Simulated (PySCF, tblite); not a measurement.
# BClFH: bond homolysis, part 4 of 4

tblite 0.8.0 and PySCF 2.14.0. Atoms count from 0.

### Step 32. Single point (BClF radical): wavefunction

Geometry: PBE0-D3(BJ)/def2-SVP.

What the job is given:

```
{"job": {"kind": "sp", "xc": "MP2", "basis": "ma-def2-TZVP", "grid": 2}, "charge": 0, "multiplicity": 2}
F     -0.918336    -0.347916    -0.706377
B     -0.140387    -0.160035     0.319975
Cl     1.514722    -0.699608     0.338693
```

Method: wavefunction single point, frozen core, gas phase.

The log of the run:

```text
final grid: 34560 points
cycle   1  E = -583.6438145548  dE =  3.569e-01  |g| = 3.580e-01  |ddm| = 1.273e+00
cycle   2  E = -583.7053826258  dE = -6.157e-02  |g| = 2.135e-01  |ddm| = 6.510e-01
cycle   3  E = -583.7231337663  dE = -1.775e-02  |g| = 4.620e-02  |ddm| = 1.317e-01
cycle   4  E = -583.7261066823  dE = -2.973e-03  |g| = 1.931e-02  |ddm| = 1.249e-01
cycle   5  E = -583.7267464207  dE = -6.397e-04  |g| = 8.271e-03  |ddm| = 6.437e-02
cycle   6  E = -583.7268695927  dE = -1.232e-04  |g| = 3.547e-03  |ddm| = 2.796e-02
cycle   7  E = -583.7268929731  dE = -2.338e-05  |g| = 1.371e-03  |ddm| = 1.226e-02
cycle   8  E = -583.7268966778  dE = -3.705e-06  |g| = 4.856e-04  |ddm| = 4.061e-03
cycle   9  E = -583.7268971624  dE = -4.846e-07  |g| = 1.412e-04  |ddm| = 1.483e-03
cycle  10  E = -583.7268972012  dE = -3.879e-08  |g| = 4.987e-05  |ddm| = 4.777e-04
cycle  11  E = -583.7268972056  dE = -4.440e-09  |g| = 1.482e-05  |ddm| = 1.690e-04
converged SCF energy = -583.7268972056
E(HF, exact integrals) = -583.7269603282
E(MP2) = -584.2297825969
```

Run time: 4.2 s. Hardware: 1 thread of Arm Neoverse V1, shared host; peak memory 0.47 GiB.

### Step 33. Single point (F radical): wavefunction

Geometry: atom.

What the job is given:

```
{"job": {"kind": "sp", "xc": "MP2", "basis": "ma-def2-TZVP", "grid": 2}, "charge": 0, "multiplicity": 2}
F      0.000000     0.000000     0.000000
```

With the program's defaults for keys left out, this is: wavefunction single point, frozen core, gas phase.

The log of the run:

```text
final grid: 11608 points
cycle   1  E = -99.4001503268  dE = -3.410e-01  |g| = 1.903e-01  |ddm| = 4.710e-01
cycle   2  E = -99.4105364678  dE = -1.039e-02  |g| = 7.015e-02  |ddm| = 7.757e-02
cycle   3  E = -99.4117783379  dE = -1.242e-03  |g| = 2.018e-02  |ddm| = 2.985e-02
cycle   4  E = -99.4119795980  dE = -2.013e-04  |g| = 5.347e-03  |ddm| = 1.134e-02
cycle   5  E = -99.4120060132  dE = -2.642e-05  |g| = 1.412e-03  |ddm| = 5.349e-03
cycle   6  E = -99.4120080503  dE = -2.037e-06  |g| = 2.498e-04  |ddm| = 1.710e-03
cycle   7  E = -99.4120081170  dE = -6.667e-08  |g| = 3.928e-05  |ddm| = 2.965e-04
cycle   8  E = -99.4120081181  dE = -1.062e-09  |g| = 2.121e-06  |ddm| = 3.843e-05
converged SCF energy = -99.4120081181
E(HF, exact integrals) = -99.4120134058
E(MP2) = -99.6102395013
```

Wall time 0.09 s (1 thread of Arm Neoverse V1, shared host).

### Step 34. Single point (BHCl radical): wavefunction

Geometry: PBE0-D3(BJ)/def2-SVP.

What the job is given:

```
{"job": {"kind": "sp", "xc": "MP2", "basis": "ma-def2-TZVP", "grid": 2}, "charge": 0, "multiplicity": 2}
B     -0.071256     0.080206    -0.017622
Cl     1.565625    -0.442137    -0.020629
H     -0.395275     1.243038    -0.018490
```

Method: wavefunction single point, frozen core, gas phase.

The log of the run:

```text
final grid: 28328 points
cycle   1  E = -484.6952169944  dE =  1.162e-01  |g| = 2.161e-01  |ddm| = 1.024e+00
cycle   2  E = -484.7388809679  dE = -4.366e-02  |g| = 1.059e-01  |ddm| = 4.329e-01
cycle   3  E = -484.7474604139  dE = -8.579e-03  |g| = 3.772e-02  |ddm| = 1.121e-01
cycle   4  E = -484.7501042072  dE = -2.644e-03  |g| = 1.377e-02  |ddm| = 1.069e-01
cycle   5  E = -484.7505336961  dE = -4.295e-04  |g| = 6.471e-03  |ddm| = 4.213e-02
cycle   6  E = -484.7506332620  dE = -9.957e-05  |g| = 2.759e-03  |ddm| = 1.927e-02
cycle   7  E = -484.7506518908  dE = -1.863e-05  |g| = 8.561e-04  |ddm| = 9.177e-03
cycle   8  E = -484.7506534520  dE = -1.561e-06  |g| = 2.402e-04  |ddm| = 2.324e-03
cycle   9  E = -484.7506535721  dE = -1.202e-07  |g| = 8.642e-05  |ddm| = 6.638e-04
cycle  10  E = -484.7506535904  dE = -1.830e-08  |g| = 2.956e-05  |ddm| = 2.932e-04
cycle  11  E = -484.7506535926  dE = -2.127e-09  |g| = 1.013e-05  |ddm| = 9.455e-05
converged SCF energy = -484.7506535926
E(HF, exact integrals) = -484.7506797212
E(MP2) = -485.0095978572
```

It took 1.3 s on 1 thread of Arm Neoverse V1, shared host.

### Step 35. Bond homolysis: MP2/ma-def2-TZVP

This step combines the energies above: geometries from PBE0-D3(BJ)/def2-SVP, zero-point and thermal terms from PBE0-D3(BJ)/def2-SVP.

What the job is given:

```
{"job": {"kind": "bd", "cap": 8, "geom": {"xc": "PBE0", "basis": "def2-SVP", "d3": "d3bj", "grid": 1}, "hess": 1, "level": {"xc": "MP2", "basis": "ma-def2-TZVP"}}, "charge": 0, "multiplicity": 1}
F     -1.033847    -0.849018    -0.012215
B     -0.102122     0.072266    -0.011933
Cl     1.569537    -0.428444     0.001926
H     -0.403371     1.235955    -0.021095
```

Output (the driver's rows laid out field by field):

```text
homolysis bond by bond, MP2/ma-def2-TZVP // PBE0-D3(BJ)/def2-SVP

row 1
  atoms                   1 2
  elements                B Cl
  length                  1.7451
  fragments               formula BFH, charge 0, multiplicity 2, smiles [BH]F, kept yes, pieces 1, point_group Cs, largest_spin B 0.908; formula Cl, charge 0, multiplicity 2, smiles [Cl], kept yes, pieces 1
  electronic              536.56
  zero_kelvin             522.64
  enthalpy                527.72
  free_energy             487.68

row 2
  atoms                   1 3
  elements                B H
  length                  1.2021
  fragments               formula BClF, charge 0, multiplicity 2, smiles F[B]Cl, kept yes, pieces 1, point_group Cs, largest_spin B 0.906; formula H, charge 0, multiplicity 2, smiles [H], kept yes, pieces 1
  electronic              446.07
  zero_kelvin             418.14
  enthalpy                424.14
  free_energy             389.25

row 3
  atoms                   0 1
  elements                F B
  length                  1.3103
  fragments               formula F, charge 0, multiplicity 2, smiles [F], kept yes, pieces 1; formula BClH, charge 0, multiplicity 2, smiles [BH]Cl, kept yes, pieces 1, point_group Cs, largest_spin B 0.951
  electronic              734.23
  zero_kelvin             717.28
  enthalpy                722.54
  free_energy             681.3
```

It took 9.6 s on 1 thread of Arm Neoverse V1, shared host.

Some single points behind these values are not shown above.

Dissociation energies (kJ/mol, gas phase, 298 K for the thermal columns):

| bond | fragments | electronic | enthalpy | free energy |
| --- | --- | --- | --- | --- |
| B1–Cl2 | [BH]F + [Cl] | 536.6 | 527.7 | 487.7 |
| B1–H3 | F[B]Cl + [H] | 446.1 | 424.1 | 389.2 |
| F0–B1 | [F] + [BH]Cl | 734.2 | 722.5 | 681.3 |

### Step 36. Single point (BClFH): HF/ma-def2-TZVP

Geometry: PBE0-D3(BJ)/def2-SVP.

What the job is given:

```
{"job": {"kind": "sp", "xc": "HF", "basis": "ma-def2-TZVP", "grid": 2}, "charge": 0, "multiplicity": 1}
F     -1.033847    -0.849018    -0.012215
B     -0.102122     0.072266    -0.011933
Cl     1.569537    -0.428444     0.001926
H     -0.403371     1.235955    -0.021095
```

The log of the run:

```text
final grid: 39936 points
cycle   1  E = -584.3060994687  dE =  2.819e-01  |g| = 5.033e-01  |ddm| = 1.302e+00
cycle   2  E = -584.3544266351  dE = -4.833e-02  |g| = 2.939e-01  |ddm| = 4.806e-01
cycle   3  E = -584.3683897613  dE = -1.396e-02  |g| = 4.189e-02  |ddm| = 1.383e-01
cycle   4  E = -584.3690231103  dE = -6.333e-04  |g| = 1.370e-02  |ddm| = 5.300e-02
cycle   5  E = -584.3690938398  dE = -7.073e-05  |g| = 3.640e-03  |ddm| = 1.837e-02
cycle   6  E = -584.3691010860  dE = -7.246e-06  |g| = 1.084e-03  |ddm| = 6.650e-03
cycle   7  E = -584.3691020216  dE = -9.356e-07  |g| = 2.624e-04  |ddm| = 3.154e-03
cycle   8  E = -584.3691020774  dE = -5.586e-08  |g| = 5.882e-05  |ddm| = 7.608e-04
cycle   9  E = -584.3691020799  dE = -2.456e-09  |g| = 1.593e-05  |ddm| = 1.119e-04
converged SCF energy = -584.3691020799
```

Wall time 0.46 s (1 thread of Arm Neoverse V1, shared host).

### Step 37. Single point (BHF radical): HF/ma-def2-TZVP

Geometry: PBE0-D3(BJ)/def2-SVP.

What the job is given:

```
{"job": {"kind": "sp", "xc": "HF", "basis": "ma-def2-TZVP", "grid": 2}, "charge": 0, "multiplicity": 2}
F     -1.004227    -0.863896    -0.024978
B     -0.100632     0.070698    -0.034692
H     -0.411520     1.247326    -0.010680
```

The log of the run:

```text
final grid: 28184 points
cycle   1  E = -124.6733625087  dE =  4.187e-02  |g| = 3.182e-01  |ddm| = 9.840e-01
cycle   2  E = -124.7225564988  dE = -4.919e-02  |g| = 1.937e-01  |ddm| = 4.126e-01
cycle   3  E = -124.7356609388  dE = -1.310e-02  |g| = 4.400e-02  |ddm| = 1.047e-01
cycle   4  E = -124.7383999241  dE = -2.739e-03  |g| = 1.666e-02  |ddm| = 9.433e-02
cycle   5  E = -124.7390487345  dE = -6.488e-04  |g| = 7.240e-03  |ddm| = 5.464e-02
cycle   6  E = -124.7391789816  dE = -1.302e-04  |g| = 2.920e-03  |ddm| = 2.552e-02
cycle   7  E = -124.7391992817  dE = -2.030e-05  |g| = 8.851e-04  |ddm| = 1.014e-02
cycle   8  E = -124.7392008356  dE = -1.554e-06  |g| = 2.075e-04  |ddm| = 2.275e-03
cycle   9  E = -124.7392009254  dE = -8.974e-08  |g| = 6.427e-05  |ddm| = 7.486e-04
cycle  10  E = -124.7392009344  dE = -9.077e-09  |g| = 1.736e-05  |ddm| = 2.342e-04
converged SCF energy = -124.7392009344
```

It took 0.27 s on 1 thread of Arm Neoverse V1, shared host.

### Step 38. Single point (BClF radical): HF/ma-def2-TZVP

Geometry: PBE0-D3(BJ)/def2-SVP.

What the job is given:

```
{"job": {"kind": "sp", "xc": "HF", "basis": "ma-def2-TZVP", "grid": 2}, "charge": 0, "multiplicity": 2}
F     -0.918336    -0.347916    -0.706377
B     -0.140387    -0.160035     0.319975
Cl     1.514722    -0.699608     0.338693
```

The log of the run:

```text
final grid: 34560 points
cycle   1  E = -583.6438145548  dE =  3.569e-01  |g| = 3.580e-01  |ddm| = 1.273e+00
cycle   2  E = -583.7053826258  dE = -6.157e-02  |g| = 2.135e-01  |ddm| = 6.510e-01
cycle   3  E = -583.7231337663  dE = -1.775e-02  |g| = 4.620e-02  |ddm| = 1.317e-01
cycle   4  E = -583.7261066823  dE = -2.973e-03  |g| = 1.931e-02  |ddm| = 1.249e-01
cycle   5  E = -583.7267464207  dE = -6.397e-04  |g| = 8.271e-03  |ddm| = 6.437e-02
cycle   6  E = -583.7268695927  dE = -1.232e-04  |g| = 3.547e-03  |ddm| = 2.796e-02
cycle   7  E = -583.7268929731  dE = -2.338e-05  |g| = 1.371e-03  |ddm| = 1.226e-02
cycle   8  E = -583.7268966778  dE = -3.705e-06  |g| = 4.856e-04  |ddm| = 4.061e-03
cycle   9  E = -583.7268971624  dE = -4.846e-07  |g| = 1.412e-04  |ddm| = 1.483e-03
cycle  10  E = -583.7268972012  dE = -3.879e-08  |g| = 4.987e-05  |ddm| = 4.777e-04
cycle  11  E = -583.7268972056  dE = -4.440e-09  |g| = 1.482e-05  |ddm| = 1.690e-04
converged SCF energy = -583.7268972056
```

It took 0.89 s on 1 thread of Arm Neoverse V1, shared host.

### Step 39. Single point (F radical): HF/ma-def2-TZVP

Geometry: atom.

What the job is given:

```
{"job": {"kind": "sp", "xc": "HF", "basis": "ma-def2-TZVP", "grid": 2}, "charge": 0, "multiplicity": 2}
F      0.000000     0.000000     0.000000
```

The log of the run:

```text
final grid: 11608 points
cycle   1  E = -99.4001503268  dE = -3.410e-01  |g| = 1.903e-01  |ddm| = 4.710e-01
cycle   2  E = -99.4105364678  dE = -1.039e-02  |g| = 7.015e-02  |ddm| = 7.757e-02
cycle   3  E = -99.4117783379  dE = -1.242e-03  |g| = 2.018e-02  |ddm| = 2.985e-02
cycle   4  E = -99.4119795980  dE = -2.013e-04  |g| = 5.347e-03  |ddm| = 1.134e-02
cycle   5  E = -99.4120060132  dE = -2.642e-05  |g| = 1.412e-03  |ddm| = 5.349e-03
cycle   6  E = -99.4120080503  dE = -2.037e-06  |g| = 2.498e-04  |ddm| = 1.710e-03
cycle   7  E = -99.4120081170  dE = -6.667e-08  |g| = 3.928e-05  |ddm| = 2.965e-04
cycle   8  E = -99.4120081181  dE = -1.062e-09  |g| = 2.121e-06  |ddm| = 3.843e-05
converged SCF energy = -99.4120081181
```

Wall time 0.06 s (1 thread of Arm Neoverse V1, shared host).

### Step 40. Single point (BHCl radical): HF/ma-def2-TZVP

Geometry: PBE0-D3(BJ)/def2-SVP.

What the job is given:

```
{"job": {"kind": "sp", "xc": "HF", "basis": "ma-def2-TZVP", "grid": 2}, "charge": 0, "multiplicity": 2}
B     -0.071256     0.080206    -0.017622
Cl     1.565625    -0.442137    -0.020629
H     -0.395275     1.243038    -0.018490
```

The log of the run:

```text
final grid: 28328 points
cycle   1  E = -484.6952169944  dE =  1.162e-01  |g| = 2.161e-01  |ddm| = 1.024e+00
cycle   2  E = -484.7388809679  dE = -4.366e-02  |g| = 1.059e-01  |ddm| = 4.329e-01
cycle   3  E = -484.7474604139  dE = -8.579e-03  |g| = 3.772e-02  |ddm| = 1.121e-01
cycle   4  E = -484.7501042072  dE = -2.644e-03  |g| = 1.377e-02  |ddm| = 1.069e-01
cycle   5  E = -484.7505336961  dE = -4.295e-04  |g| = 6.471e-03  |ddm| = 4.213e-02
cycle   6  E = -484.7506332620  dE = -9.957e-05  |g| = 2.759e-03  |ddm| = 1.927e-02
cycle   7  E = -484.7506518908  dE = -1.863e-05  |g| = 8.561e-04  |ddm| = 9.177e-03
cycle   8  E = -484.7506534520  dE = -1.561e-06  |g| = 2.402e-04  |ddm| = 2.324e-03
cycle   9  E = -484.7506535721  dE = -1.202e-07  |g| = 8.642e-05  |ddm| = 6.638e-04
cycle  10  E = -484.7506535904  dE = -1.830e-08  |g| = 2.956e-05  |ddm| = 2.932e-04
cycle  11  E = -484.7506535926  dE = -2.127e-09  |g| = 1.013e-05  |ddm| = 9.455e-05
converged SCF energy = -484.7506535926
```

It took 0.4 s on 1 thread of Arm Neoverse V1, shared host.

### Step 41. Bond homolysis: HF/ma-def2-TZVP

This step combines the energies above: geometries from PBE0-D3(BJ)/def2-SVP, zero-point and thermal terms from PBE0-D3(BJ)/def2-SVP.

What the job is given:

```
{"job": {"kind": "bd", "cap": 8, "geom": {"xc": "PBE0", "basis": "def2-SVP", "d3": "d3bj", "grid": 1}, "hess": 1, "level": {"xc": "HF", "basis": "ma-def2-TZVP"}}, "charge": 0, "multiplicity": 1}
F     -1.033847    -0.849018    -0.012215
B     -0.102122     0.072266    -0.011933
Cl     1.569537    -0.428444     0.001926
H     -0.403371     1.235955    -0.021095
```

Output (the driver's rows laid out field by field):

```text
homolysis bond by bond, HF/ma-def2-TZVP // PBE0-D3(BJ)/def2-SVP

row 1
  atoms                   1 2
  elements                B Cl
  length                  1.7451
  fragments               formula BFH, charge 0, multiplicity 2, smiles [BH]F, kept yes, pieces 1, point_group Cs, largest_spin B 0.908; formula Cl, charge 0, multiplicity 2, smiles [Cl], kept yes, pieces 1
  electronic              401.26
  zero_kelvin             387.34
  enthalpy                392.41
  free_energy             352.38

row 2
  atoms                   1 3
  elements                B H
  length                  1.2021
  fragments               formula BClF, charge 0, multiplicity 2, smiles F[B]Cl, kept yes, pieces 1, point_group Cs, largest_spin B 0.906; formula H, charge 0, multiplicity 2, smiles [H], kept yes, pieces 1
  electronic              373.86
  zero_kelvin             345.93
  enthalpy                351.93
  free_energy             317.04

row 3
  atoms                   0 1
  elements                F B
  length                  1.3103
  fragments               formula F, charge 0, multiplicity 2, smiles [F], kept yes, pieces 1; formula BClH, charge 0, multiplicity 2, smiles [BH]Cl, kept yes, pieces 1, point_group Cs, largest_spin B 0.951
  electronic              542.01
  zero_kelvin             525.07
  enthalpy                530.32
  free_energy             489.08
```

Run time: 2.4 s. Hardware: 1 thread of Arm Neoverse V1, shared host.

Some single points behind these values are not shown above.

Dissociation energies (kJ/mol, gas phase, 298 K for the thermal columns):

```csv
bond,fragments,electronic,enthalpy,free energy
B1–Cl2,[BH]F + [Cl],401.3,392.4,352.4
B1–H3,F[B]Cl + [H],373.9,351.9,317.0
F0–B1,[F] + [BH]Cl,542.0,530.3,489.1
```

### Step 42. What came out

The summary covers parts 1 to 4.

```
                                          quantity                  value
         strongest single infrared mode (GFN2-xTB)  1201 cm⁻¹, 399 km/mol
                      zero-point energy (GFN2-xTB)           9.5 kcal/mol
                                       point group                     Cs
              rotational constants (main isotopes)  61.45, 5.60, 5.14 GHz
bond enthalpy (ΔH), B1–Cl2 (PBE0-D3(BJ)/def2-TZVP)           518.2 kJ/mol
 bond enthalpy (ΔH), B1–H3 (PBE0-D3(BJ)/def2-TZVP)           425.3 kJ/mol
 bond enthalpy (ΔH), F0–B1 (PBE0-D3(BJ)/def2-TZVP)           687.4 kJ/mol
 bond enthalpy (ΔH), B1–Cl2 (CCSD(T)/ma-def2-TZVP)           509.1 kJ/mol
  bond enthalpy (ΔH), B1–H3 (CCSD(T)/ma-def2-TZVP)           434.6 kJ/mol
     bond enthalpy (ΔH), B1–Cl2 (MP2/ma-def2-TZVP)           527.7 kJ/mol
      bond enthalpy (ΔH), B1–H3 (MP2/ma-def2-TZVP)           424.1 kJ/mol
      bond enthalpy (ΔH), B1–Cl2 (HF/ma-def2-TZVP)           392.4 kJ/mol
       bond enthalpy (ΔH), B1–H3 (HF/ma-def2-TZVP)           351.9 kJ/mol
```

In words: All 6 modes are real, so the xTB geometry is a minimum. The strongest single mode, at 1201 cm⁻¹, moves mainly B1. Unscaled tight-binding wavenumbers are off by several per cent, some by more. Its intensities can rank the bands wrongly. Over 6 steps the energy fell by 0.058 eV; of the close pairs, B1–Cl2 changed most, 1.689 to 1.745 Å (PBE0/def2-SVP). At PBE0-D3(BJ)/def2-TZVP the bond enthalpy (ΔH) runs from 425.3 kJ/mol (B1–H3) to 687.4 kJ/mol (F0–B1). At CCSD(T)/ma-def2-TZVP the bond enthalpy (ΔH) runs from 434.6 kJ/mol (B1–H3) to 690.5 kJ/mol (F0–B1). At MP2/ma-def2-TZVP the bond enthalpy (ΔH) runs from 424.1 kJ/mol (B1–H3) to 722.5 kJ/mol (F0–B1). At HF/ma-def2-TZVP the bond enthalpy (ΔH) runs from 351.9 kJ/mol (B1–H3) to 530.3 kJ/mol (F0–B1). Hartree-Fock lacks correlation, so its bond and fragment energies are far off.
